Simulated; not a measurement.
**CH6N2OSi: geometry optimisation from a Python script**

Aim: a geometry optimisation, for CH6N2OSi, run from a script. SMILES: N=CO[SiH2]N.

Program: an electronic-structure code, driven from Python. Level of theory: PBE+D3(BJ)/6-31G*. These are calculated values, not measurements.

## 1. Starting point

Bond lengths: N1–C2 1.257 Å, C2–O3 1.317 Å, O3–Si4 1.657 Å, Si4–N5 1.724 Å, N1–H6 1.097 Å, C2–H7 1.111 Å, Si4–H8 1.496 Å, Si4–H9 1.403 Å, N5–H10 1.054 Å, N5–H11 1.038 Å. Angles: N1–C2–O3 121.7°, N1–C2–H7 127.9°, O3–C2–H7 110.3°, C2–N1–H6 106.4°, C2–O3–Si4 130.7°, O3–Si4–N5 105.8°, O3–Si4–H8 109.2°, O3–Si4–H9 112.5°, N5–Si4–H8 107.0°, N5–Si4–H9 108.0°, H8–Si4–H9 113.8°, Si4–N5–H10 106.9°, Si4–N5–H11 108.8°, H10–N5–H11 102.5°.

The script reads ch6n2osi.xyz:

```xyz
11

N    -1.59850    0.78980    0.09520
C    -0.52350    1.41530    0.27570
O     0.64610    0.87320    0.00650
Si    1.02920   -0.57250   -0.70610
N     0.40370   -1.79230    0.33940
H    -2.40790    1.48200    0.35870
H    -0.38890    2.43650    0.69230
H     0.29540   -0.69030   -2.00460
H     2.41420   -0.76660   -0.81790
H     0.80520   -1.61090    1.29650
H    -0.60970   -1.62130    0.48480
```

## 2. Script

File run_opt.py:

```python
import dft as az
import numpy as np


def main() -> None:
    system = az.Crystal.molecule_from_extxyz("ch6n2osi.xyz")

    base = system.calculation().basis(gaussian="6-31G*").functional("PBE", dispersion="d3bj")
    symbols = [site.symbol for site in system.cartesian_sites]
    start = np.array([site.position_ang for site in system.cartesian_sites], dtype=float)
    r = base.relax(force_tolerance=0.005, max_steps=100).run().report
    end = np.array(r["positions_ang"])

    print("reference energy %16.6f eV" % r["reference_energy_ev"])
    print("total energy     %16.6f eV" % r["free_energy_ev"])
    print("occupied orbitals outside the frozen core (up, down):", r["n_occupied"], " frozen:", r["n_frozen"], " virtual:", r["n_virtual"])

    print("final positions (A) and the move of each atom")
    for symbol, xyz, old in zip(symbols, end, start):
        print(f"{symbol:2s} {xyz[0]:10.5f} {xyz[1]:10.5f} {xyz[2]:10.5f}   {np.linalg.norm(xyz - old):7.4f}")

    charges = r["charge_distribution"]
    dipole = np.array(charges["dipole_moment_e_ang"]) * 4.803205
    print("dipole (D): {:.3f} {:.3f} {:.3f}, length {:.3f}".format(*dipole, np.linalg.norm(dipole)))
    print("atom  Mulliken   Lowdin")
    for symbol, m, l in zip(symbols, charges["mulliken_charges_e"], charges["lowdin_charges_e"]):
        print(f"{symbol:4s} {m:9.3f} {l:8.3f}")
    with open("ch6n2osi_opt.xyz", "w") as handle:
        handle.write(f"{len(symbols)}\nrelaxed CH6N2OSi\n")
        handle.writelines(f"{s:2s} {x:11.6f} {y:11.6f} {z:11.6f}\n" for s, (x, y, z) in zip(symbols, end))


if __name__ == "__main__":
    main()
```

## 3. The calls as engine input

The package turns the script's settings into the engine's input:

```yaml
crystal:
  periodic: [false, false, false]
  atoms:
    - { symbol: "N", position_ang: [-1.5985, 0.7898, 0.0952] }
    - { symbol: C, position_ang: [-0.5235, 1.4153, 0.2757] }
    - { symbol: O, position_ang: [0.6461, 0.8732, 0.0065] }
    - { symbol: Si, position_ang: [1.0292, -0.5725, -0.7061] }
    - { symbol: "N", position_ang: [0.4037, -1.7923, 0.3394] }
    - { symbol: H, position_ang: [-2.4079, 1.482, 0.3587] }
    - { symbol: H, position_ang: [-0.3889, 2.4365, 0.6923] }
    - { symbol: H, position_ang: [0.2954, -0.6903, -2.0046] }
    - { symbol: H, position_ang: [2.4142, -0.7666, -0.8179] }
    - { symbol: H, position_ang: [0.8052, -1.6109, 1.2965] }
    - { symbol: H, position_ang: [-0.6097, -1.6213, 0.4848] }
basis:
  gaussian:
    orbitals: "6-31G*"
hamiltonian:
  xc: pbe
  dispersion: d3bj
relax:
  f_tol: 0.005
  max_steps: 100
```

## 4. Launch

Run with:

```bash
$ python run_opt.py
```

Output:

```text
reference energy    -14028.827792 eV
total energy        -14029.055296 eV
occupied orbitals outside the frozen core (up, down): [24, 24]  frozen: 0  virtual: [67, 67]
final positions (A) and the move of each atom
N    -1.48290    0.77863    0.11326    0.1175
C    -0.46411    1.55327    0.20923    0.1643
O     0.78350    1.10770   -0.02376    0.2735
Si    0.89662   -0.52755   -0.61832    0.1652
N     0.32199   -1.80337    0.39001    0.0968
H    -2.34986    1.29521    0.31201    0.2011
H    -0.47023    2.62352    0.48434    0.2913
H     0.22532   -0.54537   -1.94905    0.1703
H     2.37752   -0.68641   -0.72428    0.1286
H     0.89418   -2.09132    1.18397    0.5014
H    -0.66673   -1.76141    0.64307    0.2189
dipole (D): -0.946 0.854 1.619, length 2.061
atom  Mulliken   Lowdin
N       -0.569   -0.253
C        0.249   -0.139
O       -0.458   -0.105
Si       0.594    0.296
N       -0.818   -0.491
H        0.299    0.224
H        0.145    0.113
H       -0.051   -0.065
H       -0.064   -0.066
H        0.330    0.243
H        0.344    0.242
```

Run time: 44 s. Hardware: 1 thread of Arm Neoverse V1, shared host; peak memory 0.22 GiB.

It wrote ch6n2osi_opt.xyz:

```xyz
11
relaxed CH6N2OSi
N    -1.482899    0.778631    0.113262
C    -0.464115    1.553266    0.209232
O     0.783502    1.107704   -0.023761
Si    0.896620   -0.527545   -0.618321
N     0.321986   -1.803368    0.390014
H    -2.349855    1.295209    0.312013
H    -0.470227    2.623518    0.484342
H     0.225320   -0.545372   -1.949046
H     2.377518   -0.686407   -0.724276
H     0.894178   -2.091324    1.183967
H    -0.666727   -1.761411    0.643074
```

## 5. What the engine kept of the run

The report of the run holds:

```csv
item,value
SCF cycles in all,113
orbitals,91
total energy (eV),-14029.05530
```

## 6. The relaxation, step by step

The steps of the relaxation:

| step | E - E(step 1) (eV) | largest force component (eV/Å) |
| --- | --- | --- |
| 1 | 0.0000 | 3.3899 |
| 2 | -0.4135 | 1.0873 |
| 3 | -0.5307 | 0.8614 |
| 4 | -0.5824 | 0.7133 |
| 5 | -0.6024 | 0.4342 |
| 6 | -0.5774 | 0.5383 |
| 7 | -0.6129 | 0.1097 |
| 8 | -0.6141 | 0.0293 |
| 9 | -0.6143 | 0.0286 |
| 10 | -0.6145 | 0.0052 |
| 11 | -0.6145 | 0.0050 |

Step 1 is the start. Step 6 was tried and not accepted.

Before: Bond lengths: N1–C2 1.257 Å, C2–O3 1.317 Å, O3–Si4 1.657 Å, Si4–N5 1.724 Å, N1–H6 1.097 Å, C2–H7 1.111 Å, Si4–H8 1.496 Å, Si4–H9 1.403 Å, N5–H10 1.054 Å, N5–H11 1.038 Å. Angles: N1–C2–O3 121.7°, N1–C2–H7 127.9°, O3–C2–H7 110.3°, C2–N1–H6 106.4°, C2–O3–Si4 130.7°, O3–Si4–N5 105.8°, O3–Si4–H8 109.2°, O3–Si4–H9 112.5°, N5–Si4–H8 107.0°, N5–Si4–H9 108.0°, H8–Si4–H9 113.8°, Si4–N5–H10 106.9°, Si4–N5–H11 108.8°, H10–N5–H11 102.5°.

After: Bond lengths: N1–C2 1.283 Å, C2–O3 1.345 Å, O3–Si4 1.744 Å, Si4–N5 1.725 Å, N1–H6 1.029 Å, C2–H7 1.105 Å, Si4–H8 1.491 Å, Si4–H9 1.493 Å, N5–H10 1.020 Å, N5–H11 1.021 Å. Angles: N1–C2–O3 121.6°, N1–C2–H7 126.8°, O3–C2–H7 111.7°, C2–N1–H6 110.6°, C2–O3–Si4 115.5°, O3–Si4–N5 118.2°, O3–Si4–H8 106.6°, O3–Si4–H9 100.9°, N5–Si4–H8 111.3°, N5–Si4–H9 107.1°, H8–Si4–H9 112.5°, Si4–N5–H10 118.5°, Si4–N5–H11 115.9°, H10–N5–H11 111.2°.

## 7. What came out

| quantity | value |
| --- | --- |
| total energy | -14029.0553 eV |
| dipole moment | 2.06 D |
| moves of the relaxation | 9 |
| energy gained | 0.614 eV |
| last largest force component | 0.0050 eV/Å |

What this shows: The relaxation took 9 moves; the largest shift is 0.501 Å, of atom 10 (H). The end point is the stationary point reached from this start; no frequency run checks that it is a minimum, and the basis set is modest. The Löwdin charges here are taken after orthogonalising the functions within each atom; they differ from plain Löwdin charges, and their signs can be unphysical. Total less reference energy is the dispersion correction.
